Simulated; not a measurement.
**TaNi3 (element-swapped structure): how the settings move a single-point run**

Question: which choices in the input matter for TaNi3 (element-swapped structure)?

Computed with an electronic-structure code (reference: DFT LDA, plane waves, PAW, scalar-relativistic, no spin polarisation, unless a step's input says otherwise).

## 1. The starting structure

The structure is tetragonal, space group I4/mmm (No. 139). The conventional cell has a = 3.624 Å, b = 3.624 Å, c = 7.393 Å, α = 90.00°, β = 90.00°, γ = 90.00°. Around Ni (site symmetry 4/mmm) lie 4 Ta at 2.56 Å and 8 Ni at 2.59 Å. Around Ta (site symmetry 4/mmm) lie 12 Ni at 2.56 to 2.59 Å. Ni (site symmetry -4m2) has 8 Ni at 2.56 to 2.59 Å and 4 Ta at 2.59 Å as nearest neighbours.

Coordinates:

```
Ni Ta
1.0
     0.00000    3.62449    0.00000
     3.62449    0.00000    0.00000
     1.81225    1.81225   -3.69653
Ni Ta
3 1
Direct
  0.50000 0.50000 0.00000
  0.75000 0.25000 0.50000
  0.25000 0.75000 0.50000
  0.00000 0.00000 0.00000
```

## 2. Baseline

input.yaml reads:

```yaml
crystal:
  lattice:
    - [0.0, 3.624494, 0.0]
    - [3.624494, 0.0, 0.0]
    - [1.812247, 1.812247, -3.696532]
  atoms:
    - { symbol: Ni, position: [0.5, 0.5, 0.0] }
    - { symbol: Ta, position: [0.0, 0.0, 0.0] }
    - { symbol: Ni, position: [0.75, 0.25, 0.5] }
    - { symbol: Ni, position: [0.25, 0.75, 0.5] }
  symmetry: { tolerance: 0.0003 }
kpoints:
  mp_grid: { grid: [6, 6, 6], shift: [0, 0, 0] }
magnetization:
  spin_polarized: false
scf:
  occupations: { method: fermi_dirac }
hamiltonian:
  pseudopotentials: { kind: paw }
  xc: lda
basis:
  ecutwfc: 420
output:
  forces: true
  stress: true
  eigenvalues: true
```

Run with:

```bash
$ dft run input.yaml --threads 1 --pin off --max-ram 2560MiB --backend cpu --events-out ev --progress --plain --runs-dir out
```

## 3. Changed: ecutwfc 350 eV

Changes to input.yaml since step 2:

```diff
@@ -21,3 +21,3 @@
 basis:
-  ecutwfc: 420
+  ecutwfc: "350 eV"
 output:
```

## 4. Changing settings: dispersion d3bjatm, ecutwfc 600 eV, xc_grid 4

Changes to input.yaml since step 2:

```diff
@@ -20,4 +20,6 @@
   xc: lda
+  dispersion: d3bjatm
 basis:
-  ecutwfc: 420
+  ecutwfc: "600 eV"
+  xc_grid: 4
 output:
```

## 5. Variant: mp_grid.grid [3, 3, 3], scf.algorithm direct_min

Changes to input.yaml since step 2:

```diff
@@ -12,3 +12,3 @@
 kpoints:
-  mp_grid: { grid: [6, 6, 6], shift: [0, 0, 0] }
+  mp_grid: { grid: [3, 3, 3], shift: [0, 0, 0] }
 magnetization:
@@ -17,2 +17,3 @@
   occupations: { method: fermi_dirac }
+  algorithm: direct_min
 hamiltonian:
```

## 6. Changed: occupations.width 0.005

Changes to input.yaml since step 2:

```diff
@@ -16,3 +16,3 @@
 scf:
-  occupations: { method: fermi_dirac }
+  occupations: { method: fermi_dirac, width: 0.005 }
 hamiltonian:
```

Before running it: what results should come out? Wanted: for each run, ending; energy change; pressure; gap; force.

**Answer**, as computed:

```tsv
run	ending	energy change	pressure (GPa)	gap (eV)	force (eV/Å)	cycles	time
reference	converged	0	-11.5	0.00	0.00	7	5.5 s
1: ecutwfc 350 eV	converged	+20.1 meV/atom	-11.4	0.00	0.00	6	4.6 s
2: dispersion d3bjatm, ecutwfc 600 eV, xc_grid 4	converged	-479.0 meV/atom (offset of the dispersion model)	-17.2	0.00	0.00	7	9.5 s
3: mp_grid.grid [3, 3, 3], scf.algorithm direct_min	converged	-1.4 meV/atom	-11.1	0.00	0.00	6	6.3 s
4: occupations.width 0.005	converged	+2.4 meV/atom (σ→0)	-11.6	0.00	0.00	6	5.6 s
```

Residual by cycle in the longest SCF loop of each run; runs are numbered as in the table. The quantity is the density residual dr2, in eV.

```tsv
cycle	reference	run 1	run 2	run 3	run 4
1	0.0836	0.0781	0.0915	0.14	0.0857
2	0.00518	0.00183	0.00525	0.136	0.00378
3	5.7e-4	6.9e-4	7.8e-4	0.0031	9.1e-4
4	1.9e-5	4.1e-5	2.3e-5	7.9e-6	1.1e-5
5	4.7e-7	3.3e-6	2.5e-6	8.1e-8	1.0e-6
6	1.1e-7	9.8e-8	2.9e-7	7.3e-9	3.3e-8
7	2.5e-8	-	7.4e-8	-	-
```

What this shows: Run 1 ran under the cutoff that the potentials recommend, as the log warns, so basis error is mixed into its values. Of the variants the dearest is «dispersion d3bjatm, ecutwfc 600 eV, xc_grid 4» (9.5 s), the cheapest «ecutwfc 350 eV» (4.6 s), on a shared host.

Caveats on the reference run: it has no spin polarisation, so a magnetic state may lie lower; its mesh is coarse for a cell with so small a gap or none; the structure is made up and not relaxed.

Cost: 5 timed runs behind this (inputs of 4 atoms) took 4.6 to 9.5 s of wall time each (median 5.6 s), on one thread of AMD EPYC 7R43 (Zen 3). The machines were shared, so the times are rough. The program was a development build.
